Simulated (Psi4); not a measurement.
# UMP2/def2-TZVPD (Cholesky decomposition, core potential, density fitting for correlation, cholesky tolerance 1e-05, sweep point 7) run of InH2 (SMILES [InH2])

What is the vertical ionisation energy of InH2 at UMP2/def2-TZVPD (Cholesky decomposition, core potential, density fitting for correlation, cholesky tolerance 1e-05, sweep point 7)? 

The calculation is run with Psi4 1.11.

2 further runs of the same task are left out: 2 set aside as unsound or not needed.

## 1. The system as given

The species is InH2 (3 atoms), meant as a doublet with charge 0. SMILES: `[InH2]`. The shape is that of a PBE0-D4/def2-TZVP optimisation.

Bond lengths: In1–H2 1.758 Å, In1–H3 1.758 Å. Angles: H2–In1–H3 120.6°.

## 2. A single-point energy at UMP2/def2-TZVPD (Cholesky decomposition, core potential, density fitting for correlation, cholesky tolerance 1e-05, sweep point 7)

calc.in reads:

```
memory 1600 mb

molecule geom {
  0 2
  In     0.72678867    -0.80388949     0.28308097
  H      1.30636767     2.39125944     0.98568115
  H     -2.05394332    -1.70982420    -1.29389548
  units bohr
  symmetry c1
}

set globals {
  basis def2-TZVPD
  reference uhf
  puream true
  scf_type cd
  num_frozen_docc 4
  cholesky_tolerance 1e-05
  maxiter 150
}

e_tot, wfn = energy('mp2', return_wfn=True)
```

The run is started by

```bash
$ psi4 -n 1 calc.in calc.out
```

calc.out:

```text
[...]
    !!!  WARNING: ECP capability is in beta. Please check occupations closely.  !!!
[...]
  Running in c1 symmetry.
[...]
  Nuclear repulsion =   12.814194973493310
[...]
  Multiplicity = 2
[...]
  Nalpha       = 12
  Nbeta        = 11
[...]
    Number of basis functions: 74
[...]
   @UHF iter   1:  -190.27276670208911   -1.01790e+00   4.71017e-03 DIIS/ADIIS
[...]
   @UHF iter  14:  -190.32559798671966   -1.38414e-11   6.11837e-09 DIIS
[...]
   @S^2 Observed:                7.584800709E-01
[...]
    Orbital Energies [Eh]
    ---------------------
    Alpha Occupied:
       1A     -5.384761     2A     -3.643965     3A     -3.638504
       4A     -3.633073     5A     -1.031766     6A     -1.027397
       7A     -1.022967     8A     -1.022889     9A     -1.018067
      10A     -0.549254    11A     -0.419808    12A     -0.285034
    Alpha Virtual:
      13A      0.007717    14A      0.044072    15A      0.080974
      16A      0.082420    17A      0.094559    18A      0.095408
      19A      0.096453    20A      0.104309    21A      0.110106
      22A      0.142109    23A      0.193838    24A      0.222941
      25A      0.246574    26A      0.288639    27A      0.299188
[...]
  @UHF Final Energy:  -190.32559798671966
   => Energetics <=
    Nuclear Repulsion Energy =             12.8141949734933096
    One-Electron Energy =                -361.3111055493551476
    Two-Electron Energy =                 158.1713125891421612
    Total Energy =                       -190.3255979867196572
  UHF NO Occupations:
  HONO-2 :   10  A 1.9986252
  HONO-1 :   11  A 1.9975600
[...]
 Multipole Moments:
 ------------------------------------------------------------------------------------
     Multipole            Electronic (a.u.)      Nuclear  (a.u.)        Total (a.u.)
 ------------------------------------------------------------------------------------
 L = 1.  Multiply by 2.5417464519 to convert [e a0] to [Debye]
 Dipole X            :          2.0318627           -1.8881271            0.1437356
 Dipole Y            :         -1.9868359            1.8464449           -0.1403910
 Dipole Z            :          0.0000017           -0.0000000            0.0000017
 Magnitude           :                                                    0.2009217
[...]
```

It took 4.2 s on 1 thread of Intel Xeon Platinum 8488C (Sapphire Rapids), shared host; peak memory 0.23 GiB.

## 3. The singlet cation

calc.dat reads:

```
memory 1600 mb

molecule mol {
  1 1
  In     0.72678867    -0.80388949     0.28308097
  H      1.30636767     2.39125944     0.98568115
  H     -2.05394332    -1.70982420    -1.29389548
  units au
  symmetry c1
}

set {
  reference          rhf
  puream             true
  scf_type           cd
  num_frozen_docc    4
  cholesky_tolerance 1e-05
}

e_tot = energy('mp2/def2-TZVPD')
```

The run is started by

```bash
$ psi4 calc.dat calc.out -n 1
```

calc.out:

```text
[...]
    !!!  WARNING: ECP capability is in beta. Please check occupations closely.  !!!
[...]
  Running in c1 symmetry.
[...]
  Nuclear repulsion =   12.814194973493310
[...]
  Multiplicity = 1
[...]
  Nalpha       = 11
  Nbeta        = 11
[...]
    Number of basis functions: 74
[...]
   @RHF iter   1:  -190.02310938836663   -7.68239e-01   4.18744e-03 DIIS/ADIIS
[...]
   @RHF iter   9:  -190.05866917209508   -1.61720e-11   6.67364e-09 DIIS
[...]
    Orbital Energies [Eh]
    ---------------------
    Doubly Occupied:
       1A     -5.667783     2A     -3.926568     3A     -3.925152
       4A     -3.915420     5A     -1.313732     6A     -1.313052
       7A     -1.306282     8A     -1.301390     9A     -1.299585
      10A     -0.765625    11A     -0.634907
[...]
  @RHF Final Energy:  -190.05866917209508
   => Energetics <=
    Nuclear Repulsion Energy =             12.8141949734933096
    One-Electron Energy =                -355.0067327810801316
    Two-Electron Energy =                 152.1338686354917229
    Total Energy =                       -190.0586691720950796
[...]
 Multipole Moments:
 ------------------------------------------------------------------------------------
     Multipole            Electronic (a.u.)      Nuclear  (a.u.)        Total (a.u.)
 ------------------------------------------------------------------------------------
 L = 1.  Multiply by 2.5417464519 to convert [e a0] to [Debye]
 Dipole X            :          2.4012509           -1.8881271            0.5131237
 Dipole Y            :         -2.3482560            1.8464449           -0.5018110
 Dipole Z            :          0.0000000           -0.0000000            0.0000000
 Magnitude           :                                                    0.7177118
[...]
```

Wall time 3.9 s (1 thread of Intel Xeon Platinum 8488C (Sapphire Rapids), shared host); peak memory 0.23 GiB.

## 4. What came out

Level: UMP2/def2-TZVPD (Cholesky decomposition, core potential, density fitting for correlation, cholesky tolerance 1e-05, sweep point 7), 4 core orbitals frozen.

| quantity | value |
| --- | --- |
| doublet InH2: total energy | -190.59634 Eh |
| doublet InH2: HOMO energy (Hartree–Fock orbitals) (highest over α and β) | -7.76 eV |
| doublet InH2: LUMO energy (Hartree–Fock orbitals) (lowest over α and β) | 0.21 eV |
| doublet InH2: correlation energy (4 core orbitals frozen) | -270.7 mEh |
| doublet InH2: ⟨S²⟩ of the reference determinant | 0.758 |
| singlet cation: total energy | -190.31827 Eh |
| singlet cation: HOMO energy (Hartree–Fock orbitals) | -17.28 eV |
| singlet cation: LUMO energy (Hartree–Fock orbitals) | -6.79 eV |
| singlet cation: HOMO–LUMO gap (Hartree–Fock orbitals) | 10.49 eV |
| singlet cation: correlation energy (4 core orbitals frozen) | -259.6 mEh |
| vertical ionisation energy (to the singlet cation) | 7.567 eV |

The vertical ionisation energy comes to 7.57 eV (730 kJ/mol). Only the singlet of the ionised species was computed; a triplet could lie lower.
